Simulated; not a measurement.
# HfTe3: the cost of one run

Method: DFT PBE, scalar-relativistic, plane waves, PAW.

1 further run of the same task is left out (it didn't finish).

## Step 1: Starting point

Symmetry: Pm-3m, No. 221, cubic system. Conventional cell: a = 4.946 Å, b = 4.946 Å, c = 4.946 Å, α = 90.00°, β = 90.00°, γ = 90.00°. Hf (site symmetry m-3m) has 12 Te at 3.50 Å as nearest neighbours. Around Te (site symmetry 4/mmm) lie 4 Hf at 3.50 Å and 8 Te at 3.50 Å.

Structure file:

```cif
data_structure
_symmetry_space_group_name_H-M 'P 1'
_symmetry_Int_Tables_number 1
_cell_length_a 4.9463
_cell_length_b 4.9463
_cell_length_c 4.9463
_cell_angle_alpha 90.000
_cell_angle_beta 90.000
_cell_angle_gamma 90.000
_cell_volume 121.01
loop_
_atom_site_label
_atom_site_type_symbol
_atom_site_fract_x
_atom_site_fract_y
_atom_site_fract_z
_atom_site_occupancy
Hf1 Hf 0.00000 0.00000 0.00000 1
Te1 Te 0.00000 0.50000 0.50000 1
Te2 Te 0.50000 0.00000 0.50000 1
Te3 Te 0.50000 0.50000 0.00000 1
```

This is candidate A: Cu3Au (L1_2) type (Pm-3m, No. 221).

(A quick probe on a coarse mesh, which set the mesh and smearing, is not shown.)

## Step 3: A loose first relaxation (candidate A)

Input file input.yaml:

```yaml
crystal:
  lattice:
    - [4.9462738911, 0.0, 0.0]
    - [0.0, 4.9462738911, 0.0]
    - [0.0, 0.0, 4.9462738911]
  atoms:
    - { symbol: Hf, position: [0.0, 0.0, 0.0] }
    - { symbol: Te, position: [0.0, 0.5, 0.5] }
    - { symbol: Te, position: [0.5, 0.0, 0.5] }
    - { symbol: Te, position: [0.5, 0.5, 0.0] }
basis:
  ecutwfc: 420
kpoints:
  mp_grid: { grid: [4, 4, 4] }
hamiltonian:
  xc: pbe
scf:
  occupations: { method: gaussian, width: 0.1 }
  lower_state_search: "off"
output:
  forces: true
  stress: true
  eigenvalues: true
relax:
  adjacent_minimum: "off"
  f_tol: 0.04
  max_steps: 70
  cell: { stress_tol: 0.4 }
```

Run with:

```sh
$ dft run input.yaml --threads 1 --pin off --max-ram 2560MiB --backend cpu --events-out ev --progress --plain --runs-dir out
```

**Question.** How long does this run take on 1 thread of Intel Xeon 6975P-C (Granite Rapids), shared host, and how much memory does it need?

About 8.2 s, with a peak of 0.44 GiB.
